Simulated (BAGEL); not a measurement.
# AsH2 (SMILES [AsH2]) at MRCI(7,6)/6-31G(d) (density fitting with cc-pvqz-jkfit, spherical functions)

Aim: the energy change on altering one bond length of AsH2 at MRCI(7,6)/6-31G* (density fitting with cc-pvqz-jkfit, spherical functions), from 2 runs. 

The results are computed with BAGEL 1.2.2.

### 1 The molecule

AsH2 has 3 atoms, charge 0, and is taken as a doublet. As SMILES, `[AsH2]`. The coordinates come from a PBE0-D4/def2-TZVP relaxation.

Bond lengths: As1–H2 1.526 Å, As1–H3 1.526 Å. Angles: H2–As1–H3 90.7°.

### 2 A single-point energy at MRCI(7,6)/6-31G(d) (density fitting with cc-pvqz-jkfit, spherical functions)

The input, mrci.json:

```json
{ "bagel" : [

{
  "title" : "molecule",
  "basis" : "6-31gs.json",
  "df_basis" : "cc-pvqz-jkfit",
  "angstrom" : true,
  "geometry" : [
    { "atom" : "As", "xyz" : [   -0.573310,    0.327430,   -0.274790 ] },
    { "atom" : "H", "xyz" : [    0.680410,    0.795730,    0.459110 ] },
    { "atom" : "H", "xyz" : [   -0.107090,   -1.123160,   -0.184320 ] }
  ]
},
{ "title" : "hf", "charge" : 1 },
{ "title" : "casscf", "nstate" : 1, "nact" : 6, "nclosed" : 14, "nspin" : 1, "maxiter" : 200, "natocc" : true },
{ "title" : "print", "file" : "orbitals.molden", "orbitals" : true },
{ "title" : "smith", "method" : "mrci", "ncore" : 9 }

]}
```

The basis set 6-31G* is read from a file made from the Basis Set Exchange's data (not shown).

Launch:

```bash
BAGEL_NUM_THREADS=1 BAGEL mrci.json > mrci.out
```

What it wrote:

```text
* using 1 threads per process

  ===============================================================
  ===============================================================

  *** Geometry ***

  { "atom" : "As", "xyz" : [     -1.083399,      0.618753,     -0.519278 ] },
  { "atom" : "H", "xyz" : [      1.285789,      1.503712,      0.867592 ] },
  { "atom" : "H", "xyz" : [     -0.202371,     -2.122465,     -0.348314 ] },

  Number of auxiliary basis functions:      320

  Since a DF basis is specified, we compute 2- and 3-index integrals:
    o Being stored without compression. Storage requirement is 0.003 GB

  Number of basis functions:       36
  Number of electrons      :       35

    * METHOD: MOLECULE                             0.14

  *** RHF ***

  === Nuclear Repulsion ===
    23.1255172397

      * DIIS with orbital gradients will be used.

  === RHF iteration (6-31gs.json) ===
      0      -2234.68384062          0.00974294           0.02
      1      -2234.71164815          0.00233770           0.01
      2      -2234.71284260          0.00053284           0.02
      3      -2234.71288800          0.00021298           0.01
      4      -2234.71289447          0.00004699           0.01
      5      -2234.71289513          0.00000451           0.01
      6      -2234.71289514          0.00000068           0.01
      7      -2234.71289514          0.00000007           0.01
      8      -2234.71289514          0.00000002           0.01
      9      -2234.71289514          0.00000000           0.01
    * SCF iteration converged.

    * Permanent dipole moment:
           (   -0.323749,     0.184896,    -0.155174) a.u.

    * METHOD: HF                                   0.26

  ---------------------------
      CASSCF calculation
  ---------------------------

    * nstate   :      1
    * nclosed  :     14
    * nact     :      6
    * nvirt    :     16
  === CASSCF iteration (6-31gs.json) ===

    * Using the second-order algorithm

      0  0     -2235.03877251     1.75e-02      0.01

      1  0     -2235.07079506     2.47e-03      0.07

      2  0     -2235.07394966     3.41e-04      0.06

      3  0     -2235.07412825     1.44e-04      0.07

      4  0     -2235.07416224     7.15e-05      0.06

      5  0     -2235.07416893     3.46e-05      0.07

      6  0     -2235.07417025     1.62e-05      0.06

      7  0     -2235.07417051     7.46e-06      0.07

      8  0     -2235.07417057     3.39e-06      0.06

      9  0     -2235.07417058     1.53e-06      0.07

     10  0     -2235.07417058     6.91e-07      0.06

     11  0     -2235.07417058     3.11e-07      0.07

     12  0     -2235.07417058     1.40e-07      0.06

     13  0     -2235.07417058     6.27e-08      0.07

     14  0     -2235.07417058     2.82e-08      0.06

     15  0     -2235.07417058     1.27e-08      0.06

     16  0     -2235.07417058     5.71e-09      0.06

    * Second-order optimization converged. *

     guess   0:   closed 111...               open ...1..

  === FCI iteration ===

      0  0     -2235.03623831     1.19e-02      0.00
      1  0     -2235.07298872     2.54e-03      0.00
      2  0     -2235.07412586     4.30e-04      0.00
      3  0     -2235.07416624     1.34e-04      0.00
      4  0     -2235.07417035     3.26e-05      0.00
      5  0     -2235.07417057     7.83e-06      0.00
      6  0     -2235.07417058     1.83e-06      0.00
      7  0     -2235.07417058     3.17e-07      0.00
      8  0     -2235.07417058     6.46e-08      0.00
      9  0     -2235.07417058     1.32e-08      0.00
     10  0     -2235.07417058     3.02e-09      0.00
     11  0     -2235.07417058     5.98e-10      0.00
     12  0     -2235.07417058     1.11e-10      0.00
     13  0 *   -2235.07417058     1.81e-11      0.00

     * ci vector, state   0, <S^2> = 0.7500
       222a..    -0.9823669585
       22.a2.    -0.0791030466
       2ababa    -0.0574140979
       2.2a.2    -0.0569859161
       2baaab    -0.0568995526
       22.a.2    -0.0563332392
       2baaba    -0.0553053405
       2.2a2.    -0.0552286226
       2abaab    -0.0540056879

    * METHOD: CASSCF                               1.08

    * METHOD: PRINT                                0.01

  === SMITH program ===

    * freezing 9 orbitals
    * XMS rotation is only appropriate for CASPT2, and will not be used with mrci

    * Approximate memory requirement for SMITH calulation per MPI process:
      o Storage requirement for T-amplitude, lambda, and residual is 0.00 GB
      o Storage requirement for MO integrals is 0.00 GB
    * Calculating and saving rdm4

    * Zeroth order energy : state  0       -3.4559360091

      ---- iteration ----

        0   0 -2235.27446826     0.03513068      2.93
        1   0 -2235.27880093     0.00872715      2.95
        2   0 -2235.27904982     0.00092165      2.91
        3   0 -2235.27905968     0.00032797      2.96
        4   0 -2235.27906065     0.00007833      2.89
        5   0 -2235.27906071     0.00001913      2.95
        6   0 -2235.27906072     0.00000470      3.04
        7   0 -2235.27906072     0.00000113      2.81
        8   0 -2235.27906072     0.00000020      2.78

      -------------------

        0   0 -2235.28908670     0.00000000      0.00

    * METHOD: SMITH                               26.46

  ===============================================================
```

Wall time 29 s (1 thread of AMD EPYC 7R43 (Zen 3), shared host); peak memory 0.14 GiB.

### 3 The distorted shape at the same level

The input, mrci.json:

```json
{ "bagel": [

{
  "title": "molecule",
  "basis": "6-31gs.json",
  "df_basis": "cc-pvqz-jkfit",
  "angstrom": true,
  "geometry": [
    { "atom": "As", "xyz": [   -1.576269,   -0.047204,   -0.861900 ] },
    { "atom": "H", "xyz": [    0.680410,    0.795730,    0.459110 ] },
    { "atom": "H", "xyz": [   -1.110049,   -1.497794,   -0.771430 ] }
  ]
},
{
  "title": "hf",
  "charge": 1
},
{
  "title": "casscf",
  "nstate": 1,
  "nact": 6,
  "nclosed": 14,
  "charge": 0,
  "nspin": 1,
  "maxiter": 200,
  "natocc": true
},
{
  "title": "print",
  "file": "orbitals.molden",
  "orbitals": true
},
{
  "title": "smith",
  "method": "mrci",
  "ncore": 9
}

]}
```

The basis set 6-31G* is read from a file made from the Basis Set Exchange's data (not shown).

Launch:

```bash
BAGEL_NUM_THREADS=1 BAGEL mrci.json > mrci.out
```

What it wrote:

```text
* using 1 threads per process

  ===============================================================
  ===============================================================

  *** Geometry ***

  { "atom" : "As", "xyz" : [     -2.978717,     -0.089203,     -1.628755 ] },
  { "atom" : "H", "xyz" : [      1.285789,      1.503712,      0.867592 ] },
  { "atom" : "H", "xyz" : [     -2.097689,     -2.830420,     -1.457791 ] },

  Number of auxiliary basis functions:      320

  Since a DF basis is specified, we compute 2- and 3-index integrals:
    o Being stored without compression. Storage requirement is 0.003 GB

  Number of basis functions:       36
  Number of electrons      :       35

    * METHOD: MOLECULE                             0.10

  *** RHF ***

  === Nuclear Repulsion ===
    17.9645308835

      * DIIS with orbital gradients will be used.

  === RHF iteration (6-31gs.json) ===
      0      -2234.53983821          0.00919153           0.01
      1      -2234.56546636          0.00361124           0.01
      2      -2234.56815423          0.00125935           0.01
      3      -2234.56843951          0.00039261           0.01
      4      -2234.56847554          0.00009573           0.01
      5      -2234.56847950          0.00002701           0.01
[... 4 lines of this table left out ...]
     10      -2234.56847994          0.00000004           0.01
     11      -2234.56847994          0.00000001           0.01
    * SCF iteration converged.

    * Permanent dipole moment:
           (   -0.719524,     0.056788,    -0.384637) a.u.

    * METHOD: HF                                   0.27

  ---------------------------
      CASSCF calculation
  ---------------------------

    * nstate   :      1
    * nclosed  :     14
    * nact     :      6
    * nvirt    :     16
  === CASSCF iteration (6-31gs.json) ===

    * Using the second-order algorithm

      0  0     -2234.96510925     1.55e-02      0.01

      1  0     -2234.99247231     1.56e-03      0.07

      2  0     -2234.99355093     2.42e-04      0.06

[... 25 lines of this table left out ...]

     16  0     -2234.99366302     8.89e-09      0.06

    * Second-order optimization converged. *

     guess   0:   closed 111...               open ...1..

  === FCI iteration ===

      0  0     -2234.89083902     1.27e-02      0.00
      1  0     -2234.98173405     5.40e-03      0.00
      2  0     -2234.99038902     2.47e-03      0.00
      3  0     -2234.99286512     1.07e-03      0.00
      4  0     -2234.99347768     6.58e-04      0.00
      5  0     -2234.99364848     2.22e-04      0.00
[... 12 lines of this table left out ...]
     18  0     -2234.99366302     1.09e-10      0.00
     19  0 *   -2234.99366302     2.25e-11      0.00

     * ci vector, state   0, <S^2> = 0.7500
       222a..    -0.8472771438
       22.a2.    -0.4231256046
       22aba.    -0.2342663875
       22baa.    -0.1173158320
       22aab.    -0.1169505555
       2.2a.2    -0.1032200727
       2..a22    -0.0516437570

    * METHOD: CASSCF                               1.06

    * METHOD: PRINT                                0.01

  === SMITH program ===

    * freezing 9 orbitals
    * XMS rotation is only appropriate for CASPT2, and will not be used with mrci

    * Approximate memory requirement for SMITH calulation per MPI process:
      o Storage requirement for T-amplitude, lambda, and residual is 0.00 GB
      o Storage requirement for MO integrals is 0.00 GB
    * Calculating and saving rdm4

    * Zeroth order energy : state  0       -2.9611808991

      ---- iteration ----

        0   0 -2235.19207634     0.03259987      3.04
        1   0 -2235.19597452     0.00718032      2.90
        2   0 -2235.19622416     0.00216611      2.91
        3   0 -2235.19625252     0.00040324      2.88
        4   0 -2235.19625429     0.00014814      3.31
        5   0 -2235.19625446     0.00003373      2.61
        6   0 -2235.19625448     0.00000894      2.61
        7   0 -2235.19625448     0.00000297      2.75
        8   0 -2235.19625448     0.00000075      2.73

      -------------------

        0   0 -2235.20640712     0.00000000      0.00

    * METHOD: SMITH                               26.00

  ===============================================================
```

Run time: 28 s. Hardware: 1 thread of AMD EPYC 7R43 (Zen 3), shared host; peak memory 0.14 GiB.

### 4 Summary of results

Level: MRCI(7,6)/6-31G* (density fitting with cc-pvqz-jkfit, spherical functions), 9 core orbitals frozen.

| quantity | value |
| --- | --- |
| first shape: total energy | -2235.27906 Eh |
| distorted shape: total energy | -2235.19625 Eh |
| energy change with the As1–H2 bond stretched from 1.526 to 2.747 Å | 2.253 eV |

In words: With the As1–H2 bond stretched from 1.526 to 2.747 Å the energy rises by 2.25 eV (217 kJ/mol). The first shape isn't relaxed at this level, so the change isn't measured from a minimum. With the Davidson correction the energy (first shape) is -2235.28909 Eh. With the Davidson correction the energy (distorted shape) is -2235.20641 Eh.
